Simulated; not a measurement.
# TiCl2: energy against volume, part 3 of 4

This session on TiCl2 sets out to follow energy and moments against volume.

DFT PBEsol, scalar-relativistic, plane waves, PAW. Earlier steps stand in the parts before.

### Step 6. V/V0 = 1, start: ferromagnetic

input.yaml

```yaml
crystal:
  lattice:
    - [5.9407393171, 0.0, 0.0]
    - [0.0, 5.9407393171, 0.0]
    - [0.0, 0.0, 3.5155749915]
  atoms:
    - { symbol: Ti, position: [0.0, 0.0, 0.0], spin: 1.0 }
    - { symbol: Ti, position: [0.5, 0.5, 0.5], spin: 1.0 }
    - { symbol: Cl, position: [0.2939519417, 0.2939519417, 0.0] }
    - { symbol: Cl, position: [0.7060480583, 0.7060480583, 0.0] }
    - { symbol: Cl, position: [0.7939519417, 0.2060480583, 0.5] }
    - { symbol: Cl, position: [0.2060480583, 0.7939519417, 0.5] }
basis:
  ecutwfc: 420
kpoints:
  mp_grid: { grid: [6, 6, 10] }
hamiltonian:
  xc: pbesol
scf:
  occupations: { method: gaussian, width: 0.1 }
  lower_state_search: "off"
output:
  forces: true
  stress: true
  eigenvalues: true
  populations: true
  write_density: true
  write_potential: true
  elf: true
  volumetric_format: npy
magnetization:
  spin_polarized: true
```

Command:

```console
> dft run input.yaml --threads 1 --pin off --max-ram 2560MiB --backend cpu --events-out ev --progress --plain --runs-dir out
```

Log:

```text
Warning: RAYON_NUM_THREADS=1 ignored (pool sized by the plan → 1); use --threads N
Engine: dft, aarch64-unknown-linux-gnu
Pseudopotentials: kind: paw
Pseudopotential: Ti, paw, valence charge 12, recommended cutoff 420 eV (normal), Ti.paw
Pseudopotential: Cl, paw, valence charge 7, recommended cutoff 420 eV (normal), Cl.paw
Functional definition: PBEsol
  exchange = pbesol_x
  correlation = pbesol_c
Crystal: 6 atoms, lattice volume = 124.073 Å³
Basis set: ecut = 420 eV, 2411 PW (Γ), exchange–correlation on 80×80×48 points (8 copies of the dense FFT grid, shifted against one another)
Bands: 33, of which v1, the nominal top of the filled ones, is band 26 counted from 1 (25 counted from 0)
Symmetry: 16 space group operations
Space group: P42/mnm (ITA 136), of the structure as read, at distance tolerance 5.0e-5 Å
Magnetic group: BNS 136.495 (UNI 1155), of the structure as read, at distance tolerance 5.0e-5 Å
k-points: 60 of 360
Non-local potential: Ti, projectors of the file, l = 0: 3, l = 1: 2, l = 2: 3, l = 3: 1
Non-local potential: Cl, projectors of the file, l = 0: 2, l = 1: 2, l = 2: 2
PAW form: soft (Blöchl's): semilocal exchange-correlation on the pseudo side does not see the compensation charge
PAW frozen core: Ti, regenerated for the run's functional, and the local potential with it (the file was generated under x = pbe(κ = 0.804, μ = 0.2195149727645171), c = pbe(β = 0.06672455060314922))
PAW frozen core: Cl, regenerated for the run's functional, and the local potential with it (the file was generated under x = pbe(κ = 0.804, μ = 0.2195149727645171), c = pbe(β = 0.06672455060314922))
PAW one-centre angular grid: Ti, 590 points (default); XC on 64 Gauss nodes
PAW one-centre angular grid: Cl, 110 points (default); XC on 64 Gauss nodes
Initial density: superposition of atomic densities (chi_scale 0.1, normalization cell, long waves kept (reshape's long-wave potential 0.00 eV rms))
Starting moments: Σ|m| = 2 μB on 2 of 6 sites
Initial wavefunctions: pseudopotential atomic-orbital guess
Functional: x = pbesol(κ = 0.804, μ = 0.12345679012345678), c = pbesol(β = 0.046)
SCF iter   1: F=—  HF=-9206.407586 eV  |F-HF|=—  |Δ(HF+E_count)|=         —  Δρ=9.70e-2 (↑9.70e-2 ↓6.41e-2)  dr2=5.46e1  dr2_m=4.73e-1  M=3.053 μB ∫|m|=3.214 μB  β_m=1.00  ethr=3.10e-3  ⟨swp⟩=6.5  Hψ=17085  notcnv=0
preconditioner: auto → Kerker (q_TF=auto, 2.360 Å⁻¹)  [metal: Δε(μ)=0.003 eV  Ē_g=6.170 eV  σ=0.100 eV  W_gap=0.02  n_scr=30 (ndim 8)  ℏωp=20.0 eV  f_vac=0.004  D(μ)=7.72/eV (n_scr^D=78)]
spin=Collinear: Kerker preconditioning applied to the charge; magnetization (m = ρ↑ − ρ↓) channel mixes plain (no charge-response kernel on spin).
SCF iter   2: F=—  HF=-9199.698603 eV  |F-HF|=—  |Δ(HF+E_count)|=    6.71e0  Δρ=2.28e-2 (↑2.28e-2 ↓1.30e-2)  dr2=2.66e0  dr2_m=7.80e-2  M=3.534 μB ∫|m|=3.593 μB  β_m=1.00  ethr=3.10e-3  ⟨swp⟩=3.0  Hψ=9657  notcnv=0  defer=114
SCF iter   3: F=—  HF=-9199.436399 eV  |F-HF|=—  |Δ(HF+E_count)|=   2.62e-1  Δρ=1.41e-2 (↑1.41e-2 ↓8.54e-3)  dr2=1.03e0  dr2_m=2.00e-2  M=3.800 μB ∫|m|=3.876 μB  β_m=1.00  ethr=3.10e-3  ⟨swp⟩=2.4  Hψ=5887  notcnv=0  defer=107
SCF iter   4: F=—  HF=-9199.263312 eV  |F-HF|=—  |Δ(HF+E_count)|=   1.73e-1  Δρ=9.64e-3 (↑9.64e-3 ↓4.90e-3)  dr2=2.76e-1  dr2_m=1.22e-2  M=3.815 μB ∫|m|=3.885 μB  β_m=0.30  ethr=1.99e-3  ⟨swp⟩=3.8  Hψ=7728  notcnv=0  defer=109
SCF iter   5: F=—  HF=-9199.234829 eV  |F-HF|=—  |Δ(HF+E_count)|=   2.85e-2  Δρ=4.28e-3 (↑4.28e-3 ↓3.08e-3)  dr2=6.96e-2  dr2_m=1.89e-3  M=3.864 μB ∫|m|=3.944 μB  β_m=1.00  ethr=5.32e-4  ⟨swp⟩=2.1  Hψ=5707  notcnv=0  defer=131
SCF iter   6: F=—  HF=-9199.247142 eV  |F-HF|=—  |Δ(HF+E_count)|=   1.23e-2  Δρ=3.95e-3 (↑3.95e-3 ↓1.62e-3)  dr2=4.02e-2  dr2_m=3.10e-3  M=3.926 μB ∫|m|=4.020 μB  β_m=1.00  ethr=1.34e-4  ⟨swp⟩=2.4  Hψ=7083  notcnv=0  defer=131
SCF iter   7: F=—  HF=-9199.249043 eV  |F-HF|=—  |Δ(HF+E_count)|=   1.90e-3  Δρ=7.84e-4 (↑7.84e-4 ↓7.72e-4)  dr2=2.58e-3  dr2_m=8.18e-5  M=3.935 μB ∫|m|=4.029 μB  β_m=0.30  ethr=7.73e-5  ⟨swp⟩=2.8  Hψ=7955  notcnv=0  defer=122
SCF iter   8: F=—  HF=-9199.254621 eV  |F-HF|=—  |Δ(HF+E_count)|=   5.58e-3  Δρ=1.00e-3 (↑1.00e-3 ↓5.00e-4)  dr2=2.85e-3  dr2_m=1.41e-4  M=3.936 μB ∫|m|=4.029 μB  β_m=0.30  ethr=4.97e-6  ⟨swp⟩=2.3  Hψ=6743  notcnv=0  defer=122
Mixer restart at iter 8: flushing history
spin-set hold released at iteration 8 (site moments contracting): the magnetisation degrees of freedom join the quasi-Newton model from the next iteration; the mixer history was flushed
SCF iter   9: F=—  HF=-9199.255971 eV  |F-HF|=—  |Δ(HF+E_count)|=   1.35e-3  Δρ=4.08e-4 (↑4.08e-4 ↓3.66e-4)  dr2=8.21e-4  dr2_m=2.12e-5  M=3.942 μB ∫|m|=4.036 μB  β_m=0.55  ethr=4.97e-6  ⟨swp⟩=2.2  Hψ=5630  notcnv=0  defer=122
SCF iter  10: F=—  HF=-9199.258243 eV  |F-HF|=—  |Δ(HF+E_count)|=   2.27e-3  Δρ=2.74e-4 (↑2.74e-4 ↓1.94e-4)  dr2=1.53e-4  dr2_m=3.27e-5  M=3.953 μB ∫|m|=4.049 μB  β_m=0.73  ethr=1.58e-6  ⟨swp⟩=2.1  Hψ=6492  notcnv=0  defer=122
SCF iter  11: F=—  HF=-9199.258560 eV  |F-HF|=—  |Δ(HF+E_count)|=   3.17e-4  Δρ=6.91e-5 (↑6.91e-5 ↓6.81e-5)  dr2=2.48e-5  dr2_m=1.96e-6  M=3.958 μB ∫|m|=4.054 μB  β_m=0.87  ethr=2.93e-7  ⟨swp⟩=2.2  Hψ=5825  notcnv=0  defer=122
SCF iter  12: F=—  HF=-9199.258573 eV  |F-HF|=—  |Δ(HF+E_count)|=   1.36e-5  Δρ=1.76e-5 (↑1.76e-5 ↓1.68e-5)  dr2=3.50e-6  dr2_m=1.82e-8  M=3.959 μB ∫|m|=4.056 μB  β_m=0.93  ethr=4.77e-8  ⟨swp⟩=2.0  Hψ=5601  notcnv=0  defer=122
SCF iter  13: F=—  HF=-9199.258576 eV  |F-HF|=—  |Δ(HF+E_count)|=   3.11e-6  Δρ=7.83e-6 (↑7.83e-6 ↓7.37e-6)  dr2=5.64e-7  dr2_m=2.09e-8  M=3.959 μB ∫|m|=4.056 μB  β_m=0.97  ethr=6.74e-9  ⟨swp⟩=2.0  Hψ=5397  notcnv=0  defer=122
SCF iter  14: F=-9199.258576 eV  HF=-9199.258576 eV  |F-HF|=7.25e-9  |Δ(HF+E_count)|=   7.96e-8  Δρ=2.39e-6 (↑2.39e-6 ↓1.79e-6)  dr2=3.15e-8  dr2_m=9.44e-10  M=3.959 μB ∫|m|=4.056 μB  ethr=1.92e-10  ⟨swp⟩=9.6  Hψ=26766  notcnv=0
SCF 1 converged in 14 iterations: F = -9199.258576 eV  dr2 = 3.15e-8
SCF converged after 14 iterations
Magnetization: 3.9588 μB (27.9794 up, 24.0206 down)
Absolute magnetization: 4.0552 μB (∫|ρ↑−ρ↓|, with the PAW one-centre terms)
Spin contamination: 0.0140 ħ² per cell (⟨S²⟩ above its minimum at these occupations)
Per-site moments (μB) at R_I (Å): [(1.407513616165113, 1.0176760243609753), (1.4075136161651132, 1.0176760243609753), (0.012748717899844018, 1.0176760243609753), (0.01274871789984395, 1.0176760243609753), (0.012748717899844112, 1.0176760243609753), (0.012748717899844048, 1.0176760243609753)]
Free energy (F): -9199.258576 eV
Harris-Foulkes:  -9199.258576 eV  (|F-HF|=7.25e-9)
Internal energy: -9199.239473 eV  (E = F + TS)
E sigma→0 (E₀):  -9199.249025 eV
Entropy (-TS):   -0.019103 eV (-3.184 meV/atom)
Fermi energy:    8.425118 eV
--- Per-component energies (eV) ---
  E_band       = -475.563471
  E_kinetic    = 1192.708543
  E_local      = -3324.128661  (includes V_loc(G=0)·N_el)
  E_nonlocal   = 142.322796
  E_hartree    = 1288.967534
  E_xc         = -617.002162
  E_vxc        = -728.359364  (∫ρ·V_xc dr)
  E_paw        = -4616.622724  (= ΣΔE_a)
  E_vpaw       = -336.034865  (= ΣTr[D̂ρ^β])
  E_aug_tail   = 0.000588  (compensation charges beyond the density's cutoff)
  E_ewald      = -3266.077885
  E_core_change = 0.592497  (= ΣΔE_core)
  E_smearing   = -0.019103  (= −TS)
  E_closure    = -0.000000  (closes the sum)
  Σ components = -9199.258576   (vs F -9199.258576, Δ=0.00e0)
--- Forces (eV/Å), atoms counted from 1 ---
  atom   1  Ti     0.00000000    -0.00000000     0.00000000
  atom   2  Ti     0.00000000     0.00000000     0.00000000
  atom   3  Cl    -0.00017260    -0.00017260     0.00000000
  atom   4  Cl     0.00017260     0.00017260     0.00000000
  atom   5  Cl    -0.00017260     0.00017260     0.00000000
  atom   6  Cl     0.00017260    -0.00017260     0.00000000
  max |Σ_I F_I| component: 5.20e-18 eV/Å
--- Stress (GPa, compression-positive) ---
        0.004217       0.000000       0.000000
        0.000000       0.004217       0.000000
        0.000000       0.000000      -0.001325
  P = ⅓ Tr σ = 0.0024 GPa (0.024 kbar)
--- Band table (eV; the first three rows and the last of 120) ---
  k-point 0 ↑: bands = ["-49.4556", "-49.4550", "-25.9544", "-25.9544", "-25.8897", "-25.8897", "-25.8309", "-25.8288", "-9.7220", "-8.8241", "-8.8241", "-8.7627", "-0.0671", "1.3410", "1.6256", "2.0159", "2.0159", "2.8074", "2.8074", "3.1061", "4.1768", "4.1768", "4.2049", "4.6281", "7.0240", "7.1917", "7.8260", "8.0210", "8.0210", "9.0876", "9.2897", "10.2245", "10.2245"]
  k-point 1 ↑: bands = ["-49.4552", "-49.4546", "-25.9529", "-25.9529", "-25.8892", "-25.8892", "-25.8384", "-25.8364", "-9.6680", "-8.8169", "-8.8169", "-8.7467", "0.0203", "1.4204", "1.6545", "1.9681", "1.9681", "2.7920", "2.7920", "2.8362", "3.8646", "4.0847", "4.0847", "4.5820", "7.2269", "7.3448", "7.7974", "8.0272", "8.0272", "9.1704", "9.2402", "10.1193", "10.1193"]
  k-point 2 ↑: bands = ["-49.4540", "-49.4535", "-25.9488", "-25.9488", "-25.8879", "-25.8879", "-25.8578", "-25.8562", "-9.5166", "-8.7979", "-8.7979", "-8.7118", "0.2675", "1.6542", "1.7169", "1.8616", "1.8616", "2.2551", "2.7412", "2.7412", "3.1117", "3.8322", "3.8322", "4.4197", "7.6607", "7.7047", "7.7529", "8.0860", "8.0860", "9.0914", "9.3506", "10.0269", "10.0269"]
  k-point 59 ↓: bands = ["-47.9916", "-47.9916", "-24.5833", "-24.5833", "-24.3830", "-24.3830", "-24.3753", "-24.3753", "-8.7622", "-8.7622", "-8.7471", "-8.7471", "0.8471", "0.8471", "1.3607", "1.3607", "2.5097", "2.5097", "2.5463", "2.5463", "3.7219", "3.7219", "4.0312", "4.0312", "9.3322", "9.3322", "9.5026", "9.5026", "10.4945", "10.4945", "10.8401", "10.8401", "11.1872"]
--- Löwdin populations: 6 sites ---
  site symbol       q [e]    m [muB]
     0     Ti     11.3020     1.9385
     1     Ti     11.3020     1.9385
     2     Cl      7.2809    -0.0164
     3     Cl      7.2809    -0.0164
     4     Cl      7.2809    -0.0164
     5     Cl      7.2809    -0.0164
  spilling = 0.005234 (of n_electrons = 52.000000)
```

Run time: 44 s. Hardware: 1 thread of Arm Neoverse V2, shared host; peak memory 0.58 GiB.

By site:

```
atom  moment in the atom's sphere (μB)  Löwdin electrons
 Ti1                              1.41             11.30
 Ti2                              1.41             11.30
 Cl3                              0.01              7.28
 Cl4                              0.01              7.28
 Cl5                              0.01              7.28
 Cl6                              0.01              7.28
```

The Löwdin counts miss 0.27 of the 52 electrons, which the atomic orbitals do not span, so they are no charges.

Density in a lattice plane of the grid's cell (edges 5.94 and 5.94 Å, at 0.000 of the third edge), which holds Ti and Cl.

Ten even steps from '0' (-0.09 e/Å³) to '9' (10.25 e/Å³):
```
873100000000000000000136
321000000000000000000012
000000000000000000000000
000000000000000111110000
000000000000001110111000
000000000000001100011000
000000000000001111111000
000000000000000111110000
000000000000000000000000
000000000000000000000000
000000000000000000000000
000001111100000000000000
000011111110000000000000
000011000110000000000000
000011101110000000000000
000001111100000000000000
000000000000000000000000
321000000000000000000012
863100000000000000000137
985100000000000000000158
```
Columns run along the first of these edges and rows up along the second, over one cell in 24 and 20 even steps from the bottom left corner. Atoms in the plane (fractional): Ti at (0.00, 0.00), Cl at (0.29, 0.29), Cl at (0.71, 0.71).

ELF in the same plane.

Ten even steps from '0' (0.00) to '9' (0.88):
```
357520000000012343211364
776310000000146888741136
432100000000379999986212
000000000001689999999621
000000000002699975799852
000000000003699842589973
000000000012589876899973
000000000011368999999862
000001222111246889998631
000246666431113466664200
013689998864211122210000
026899999986311000000000
037999867898521000000000
037998524899630000000000
025899757999620000000000
012699999998610000000000
421268999997300000000123
763114788864100000001367
346311234321000000002575
026620000000000000002662
```
Columns run along the first of these edges and rows up along the second, over one cell in 24 and 20 even steps from the bottom left corner. Atoms in the plane (fractional): Ti at (0.00, 0.00), Cl at (0.29, 0.29), Cl at (0.71, 0.71).

Both are smooth fields of the valence electrons: close to the nuclei they are not physical.

Spin density (up less down) in a lattice plane of the grid's cell (edges 5.94 and 5.94 Å, at 0.000 of the third edge), which holds Ti and Cl.

Values in e/Å³, 12 rows by 12 columns:
```
 0.66  0.35  0.08  0.02  0.00  0.00  0.00  0.00  0.01  0.02  0.04  0.09
 0.11  0.08  0.03  0.01  0.00  0.00  0.00  0.00  0.01  0.01  0.01  0.04
 0.03  0.02  0.01  0.00  0.00  0.00  0.00  0.00  0.01  0.00  0.01  0.02
 0.01  0.00  0.00  0.00  0.01  0.01  0.01 -0.01 -0.02  0.01  0.01  0.01
 0.00  0.00  0.00  0.00  0.01  0.02  0.02  0.00 -0.01  0.00  0.00  0.00
 0.00  0.00  0.00  0.00  0.01  0.02  0.03  0.02  0.01  0.00  0.00  0.00
 0.00  0.00  0.00  0.00 -0.01  0.00  0.02  0.02  0.01  0.00  0.00  0.00
 0.01  0.01  0.01  0.01 -0.02 -0.01  0.01  0.01  0.01  0.00  0.00  0.00
 0.03  0.02  0.01  0.00  0.01  0.00  0.00  0.00  0.00  0.00  0.01  0.02
 0.11  0.04  0.01  0.01  0.01  0.00  0.00  0.00  0.00  0.01  0.03  0.08
 0.66  0.09  0.04  0.02  0.01  0.00  0.00  0.00  0.00  0.02  0.08  0.35
 1.41  0.66  0.11  0.03  0.01  0.00  0.00  0.00  0.01  0.03  0.11  0.66
```
Columns run along the first of these edges and rows up along the second, over one cell in 12 and 12 even steps from the bottom left corner. Atoms in the plane (fractional): Ti at (0.00, 0.00), Cl at (0.29, 0.29), Cl at (0.71, 0.71).

Outside the cores ELF peaks at 0.88 in the shell around Cl, 0.8 Å from Cl.

Read-out: -1533.2082 eV/atom at zero smearing, pressure 0.00 GPa and no gap on the mesh. Site moments in spheres: Ti +1.41 (×2) μB; cell moment 3.96 μB.

(Part 3 of 4 ends here.)
